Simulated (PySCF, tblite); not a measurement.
# C2H7F3GeSi: geometry, infrared bands and NMR shifts

Aim: predict the infrared bands and NMR shifts of C2H7F3GeSi (`FC(F)(F)[CH2][GeH2][SiH3]`).

Computed with tblite 0.8.0 and PySCF 2.14.0, with density-fitted response routines of our own, on a single molecule in the gas phase. Atoms are numbered from 0 throughout.

### 1 The molecule as given

14 atoms, charge 0, multiplicity 1; geometry from: force field or distance geometry start.

Bonds of the start (Å): F0–C1 1.39, C1–F2 1.37, C1–F3 1.40, C1–C4 1.50, C4–Ge5 1.91, Ge5–Si6 2.28, C4–H7 1.12, C4–H8 1.12, Ge5–H9 1.57, Ge5–H10 1.55, Si6–H11 1.49, Si6–H12 1.46, Si6–H13 1.48.

### 2 Geometry optimisation with GFN2-xTB

Job settings and geometry (Å):

```
{"job": {"kind": "relax", "xc": "GFN2-xTB", "basis": "xTB"}, "charge": 0, "multiplicity": 1}
F     -0.957300     1.205100     1.390200
C     -1.590400     0.762800     0.232400
F     -1.282600     1.548600    -0.850100
F     -2.975900     0.782300     0.417100
C     -1.268000    -0.680700    -0.018900
Ge     0.579800    -1.102100    -0.273000
Si     2.057400     0.619100    -0.014500
H     -1.807000    -0.956800    -0.964700
H     -1.696400    -1.309100     0.800300
H      0.924900    -2.224000     0.765500
H      0.761900    -1.702000    -1.685300
H      2.794000     0.530700     1.279600
H      1.359300     1.897300    -0.040000
H      3.099500     0.628300    -1.060800
```

Run with:

```
OMP_NUM_THREADS=1 python probes_run.py task.json out
```

The driver reads the jobs from task.json and runs them one after another.

The program printed:

```text
step      E/eV     max force
  0    -699.45217    2.018
  1    -699.70222    1.286
  2    -699.86369    0.836
  3    -699.89615    0.536
  4    -699.92882    0.282
  5    -699.94084    0.424
  6    -699.96455    0.513
  7    -699.97767    0.332
  8    -699.98631    0.239
  9    -699.99091    0.163
 10    -699.99582    0.243
 11    -700.00130    0.223
 12    -700.00615    0.219
 13    -700.00958    0.159
 14    -700.01200    0.129
 15    -700.01434    0.146
 16    -700.01710    0.184
 17    -700.01980    0.189
 18    -700.02183    0.127
 19    -700.02295    0.073
 20    -700.02352    0.065
 21    -700.02402    0.071
 22    -700.02469    0.092
 23    -700.02549    0.101
 24    -700.02620    0.065
 25    -700.02664    0.045
 26    -700.02688    0.038
 27    -700.02706    0.041
 28    -700.02723    0.048
 29    -700.02737    0.034
 30    -700.02746    0.034
 31    -700.02752    0.027
 32    -700.02759    0.025
 33    -700.02768    0.029
 34    -700.02777    0.024
 35    -700.02785    0.025
 36    -700.02792    0.020
 37    -700.02798    0.020
 38    -700.02806    0.023
 39    -700.02815    0.029
 40    -700.02825    0.028
 41    -700.02834    0.025
 42    -700.02842    0.022
 43    -700.02848    0.021
 44    -700.02854    0.023
 45    -700.02860    0.020
 46    -700.02867    0.025
 47    -700.02876    0.026
 48    -700.02886    0.038
 49    -700.02895    0.034
 50    -700.02903    0.025
 51    -700.02908    0.022
 52    -700.02913    0.026
 53    -700.02919    0.035
 54    -700.02926    0.032
 55    -700.02935    0.029
 56    -700.02944    0.035
 57    -700.02957    0.040
 58    -700.02978    0.064
 59    -700.03009    0.072
 60    -700.03048    0.052
 61    -700.03097    0.055
 62    -700.03164    0.067
 63    -700.03269    0.114
 64    -700.03413    0.145
 65    -700.03571    0.114
 66    -700.03743    0.138
 67    -700.03232    0.309
 68    -700.04116    0.115
 69    -700.04319    0.108
 70    -700.05040    0.284
 71    -700.05594    0.114
 72    -700.05844    0.114
 73    -700.05848    0.278
 74    -700.06420    0.111
 75    -700.06643    0.112
 76    -700.07188    0.218
 77    -700.07593    0.147
 78    -700.07874    0.127
 79    -700.08226    0.181
 80    -700.08490    0.077
 81    -700.08597    0.076
 82    -700.08718    0.108
 83    -700.08811    0.061
 84    -700.08935    0.075
 85    -700.09069    0.092
 86    -700.09128    0.087
 87    -700.09197    0.090
 88    -700.09280    0.079
 89    -700.09380    0.089
 90    -700.09483    0.099
 91    -700.09600    0.083
 92    -700.09697    0.079
 93    -700.09777    0.055
 94    -700.09808    0.023
 95    -700.09816    0.017
 96    -700.09819    0.017
 97    -700.09827    0.025
 98    -700.09836    0.024
 99    -700.09843    0.017
100    -700.09846    0.014
101    -700.09848    0.010
102    -700.09850    0.010
103    -700.09852    0.011
104    -700.09855    0.019
105    -700.09859    0.024
106    -700.09866    0.029
107    -700.09877    0.025
108    -700.09887    0.020
109    -700.09892    0.009
```

The steps of the relaxation: (not every step is listed)

```
step  energy from step 0 (eV)  largest force (eV/Å)
   0                   0.0000                2.0184
   1                  -0.2500                1.2859
   2                  -0.4115                0.8364
   3                  -0.4440                0.5357
   4                  -0.4766                0.2825
   5                  -0.4887                0.4239
   6                  -0.5124                0.5125
   7                  -0.5255                0.3318
   8                  -0.5341                0.2391
  17                  -0.5676                0.1892
  26                  -0.5747                0.0379
  35                  -0.5757                0.0251
  44                  -0.5764                0.0230
  53                  -0.5770                0.0345
  62                  -0.5795                0.0670
  71                  -0.6038                0.1139
  80                  -0.6327                0.0770
  89                  -0.6416                0.0894
  98                  -0.6462                0.0239
 104                  -0.6464                0.0192
 105                  -0.6464                0.0244
 106                  -0.6465                0.0287
 107                  -0.6466                0.0245
 108                  -0.6467                0.0200
 109                  -0.6467                0.0095
```

Close pairs (by a distance rule), those that changed most:

```
   bond  before (Å)  after (Å)  change (Å)
 C4–Ge5       1.912      2.001      +0.089
Ge5–Si6       2.283      2.354      +0.071
  C1–F3       1.398      1.344      -0.054
 Ge5–H9       1.567      1.516      -0.052
  F0–C1       1.392      1.350      -0.041
Ge5–H10       1.545      1.509      -0.036
  C4–H7       1.123      1.089      -0.035
  C4–H8       1.118      1.088      -0.029
```

The end geometry stands in the next job.

### 3 Harmonic vibrations with GFN2-xTB

Job settings and geometry (Å):

```
{"job": {"kind": "ir", "xc": "GFN2-xTB", "basis": "xTB"}, "charge": 0, "multiplicity": 1}
F     -0.873536     1.462125     0.810041
C     -1.660062     0.609770     0.118439
F     -1.579335     1.010444    -1.166390
F     -2.919044     0.865787     0.511746
C     -1.220875    -0.800140     0.284145
Ge     0.580729    -0.914661    -0.579716
Si     2.159949     0.648616     0.197358
H     -1.949549    -1.448952    -0.198496
H     -1.200072    -1.030852     1.347545
H      0.926061    -2.373375    -0.356669
H      0.258031    -0.897843    -2.053762
H      2.014898     0.801279     1.644338
H      1.964230     1.929618    -0.475455
H      3.497898     0.137712    -0.105288
```

The program printed:

```text
mode    cm-1     km/mol
  1      18.1      0.60
  2      75.0      1.05
  3      88.2      0.05
  4     102.6      0.06
  5     136.9      7.02
  6     280.4     13.36
  7     319.9     37.00
  8     337.2      2.39
  9     357.8      5.68
 10     464.0      0.57
 11     472.8      4.74
 12     479.2     25.20
 13     484.6      9.63
 14     556.6     35.65
 15     598.1     72.59
 16     633.6     95.72
 17     674.3    314.59
 18     752.0    465.68
 19     765.5    181.60
 20     778.8    143.53
 21     800.5     49.07
 22     834.6     11.24
 23     887.7    130.55
 24     948.8    250.08
 25    1023.3    326.28
 26    1151.8     87.09
 27    1169.7     57.14
 28    1222.0    265.08
 29    1431.9     11.18
 30    1892.6    372.96
 31    1965.6    499.51
 32    2255.2    218.81
 33    2269.1    262.44
 34    2289.3    293.49
 35    3000.8     12.24
 36    3006.0      7.69
```

Which atoms move in the most intense modes:

```
cm⁻¹  km/mol                                 atoms
 674   314.6                      H9 49 %, C4 19 %
 752   465.7  H12 23 %, H11 20 %, C4 11 %, H8 10 %
1023   326.3                      C1 62 %, F3 20 %
1222   265.1                      C1 55 %, C4 28 %
1893   373.0                     H9 75 %, H10 24 %
1966   499.5                     H10 75 %, H9 24 %
2269   262.4                              H11 90 %
2289   293.5                              H12 92 %
```

### 4 NMR shieldings: PBE0/pcSseg-1

The job, as its differences from that of step 3:

```diff
@@ -1,2 +1,2 @@
-{"job": {"kind": "ir", "xc": "GFN2-xTB", "basis": "xTB"}, "charge": 0, "multiplicity": 1}
+{"job": {"kind": "nmr", "xc": "PBE0", "basis": "pcSseg-1"}, "charge": 0, "multiplicity": 1}
 F     -0.873536     1.462125     0.810041
```

Method: GIAO PBE0/pcSseg-1 NMR shielding, non-relativistic, gas phase.

The program printed:

```text
coarse grid: 57392 points
cycle   1  E = -2745.2772648206  dE =  7.953e-02  |g| = 1.188e+00  |ddm| = 3.354e+00
cycle   2  E = -2745.1536704816  dE =  1.236e-01  |g| = 1.481e+00  |ddm| = 1.206e+00
cycle   3  E = -2745.4334524032  dE = -2.798e-01  |g| = 1.379e-01  |ddm| = 7.609e-01
cycle   4  E = -2745.4357479909  dE = -2.296e-03  |g| = 6.011e-02  |ddm| = 9.653e-02
cycle   5  E = -2745.4362371349  dE = -4.891e-04  |g| = 6.455e-03  |ddm| = 3.957e-02
cycle   6  E = -2745.4362469082  dE = -9.773e-06  |g| = 1.525e-03  |ddm| = 7.992e-03
final grid: 119800 points
cycle   7  E = -2745.4361638421  dE =  1.046e-07  |g| = 1.698e-03  |ddm| = 3.444e-03
cycle   8  E = -2745.4361634143  dE =  4.278e-07  |g| = 2.155e-03  |ddm| = 3.368e-03
cycle   9  E = -2745.4361645994  dE = -1.185e-06  |g| = 2.262e-04  |ddm| = 1.820e-03
cycle  10  E = -2745.4361646062  dE = -6.788e-09  |g| = 3.224e-05  |ddm| = 1.561e-04
cycle  11  E = -2745.4361646064  dE = -1.696e-10  |g| = 2.938e-06  |ddm| = 1.994e-05
converged SCF energy = -2745.4361646064

GIAO shielding tensors (ppm)
atom      isotropic    diamagn.    paramagn.     s11        s22        s33       span
  0 F      246.172     477.816    -231.644    155.434    243.820    339.262    183.828
  1 C       48.929     241.399    -192.470     37.553     48.271     60.962     23.409
  2 F      240.179     477.118    -236.939    149.403    245.088    326.047    176.644
  3 F      243.243     470.365    -227.121    150.373    240.615    338.742    188.369
  4 C      164.045     255.266     -91.221    146.765    158.353    187.018     40.254
  5 Ge    1592.470    2757.936   -1165.466   1503.172   1585.245   1688.994    185.822
  6 Si     456.944     879.373    -422.429    450.615    455.706    464.510     13.896
  7 H       29.767      30.229      -0.462     24.845     28.047     36.409     11.564
  8 H       29.988      31.175      -1.187     25.615     28.083     36.267     10.652
  9 H       27.933      29.855      -1.922     20.945     22.693     40.160     19.215
 10 H       27.679      30.176      -2.496     20.687     23.197     39.155     18.468
 11 H       27.996      28.363      -0.367     23.975     26.457     33.555      9.580
 12 H       27.911      28.249      -0.338     23.924     26.355     33.455      9.531
 13 H       28.086      27.918       0.168     23.961     25.440     34.858     10.898
```

Run time: 23 s. Hardware: 1 thread of Arm Neoverse V2, shared host; peak memory 0.97 GiB.

The references, computed at this level on geometries of the same kind, shield at (ppm): ¹H TMS 31.72, ¹³C TMS 186.9, ²⁹Si TMS 349.2, ¹⁹F CFCl3 170.9, ⁷³Ge GeMe4 1331. Their shielding less the atom's gives the shift. The references are single molecules in the gas phase, so shifts against H2O, NH3, PH3, H3PO4 or CFCl3 are not on the usual liquid scales and can be off by tens of ppm. Atoms listed in one row are averaged.

| atoms | environment | σ (ppm) | δ (ppm) |
| --- | --- | --- | --- |
| C1 | CF3 carbon | 48.9 | 138.0 |
| C4 | sp3 CH2 bonded to Ge | 164.0 | 22.9 |
| H9, H10 | hydrogen on a germanium bonded to C, Si | 27.81 | 3.91 |
| H11, H12, H13 | hydrogen on a silicon bonded to Ge | 28.00 | 3.72 |
| H7, H8 | hydrogen on an sp3 CH2 bonded to Ge | 29.88 | 1.84 |
| F0, F2, F3 | fluorine of a CF3 group | 243.2 | -72.3 |
| Ge5 | germanium bonded to C, Si, 2 H | 1592 | -262 |
| Si6 | silicon bonded to Ge, 3 H | 456.9 | -107.8 |

The run also stored atomic charges by several schemes (e):

```csv
atoms,Mulliken,IAO,Hirshfeld,ESP fit
"F0, F2, F3",-0.28,-0.29,-0.09,-0.21
C1,0.78,0.80,0.25,0.62
C4,-0.51,-0.54,-0.18,-0.47
Ge5,-0.05,0.34,0.23,0.20
Si6,0.41,0.33,0.22,0.20
```

Mayer bond orders: F0–C1 0.95, C1–F2 0.97, C1–F3 1.01, C1–C4 1.04, C4–Ge5 0.88, Ge5–Si6 0.89.

### 5 Results

| quantity | value |
| --- | --- |
| strongest single infrared mode (GFN2-xTB) | 1966 cm⁻¹, 500 km/mol |
| zero-point energy (GFN2-xTB) | 49.4 kcal/mol |
| ¹³C shifts against TMS (PBE0/pcSseg-1) | 138.0, 22.9 ppm |
| ¹H shifts against TMS (PBE0/pcSseg-1, means over atoms taken as alike) | 3.91, 3.72, 1.84 ppm |
| ¹⁹F shifts against CFCl3 (PBE0/pcSseg-1, means over atoms taken as alike) | -72.3 ppm |
| ⁷³Ge shifts against GeMe4 (PBE0/pcSseg-1) | -262 ppm |
| ²⁹Si shifts against TMS (PBE0/pcSseg-1) | -107.8 ppm |

In words: The optimisation took 109 steps and gained 0.647 eV; among the close pairs (by a distance rule), C4–Ge5 changed most, from 1.912 to 2.001 Å. All 36 modes are real, so the xTB geometry is a minimum. The strongest single mode, at 1966 cm⁻¹, moves mainly H10. GFN2-xTB is a fitted tight-binding method: band positions and strengths are rough. Its intensities can rank the bands wrongly. Spin-orbit coupling is left out, which matters for shieldings and couplings at and beside the heavy atoms.
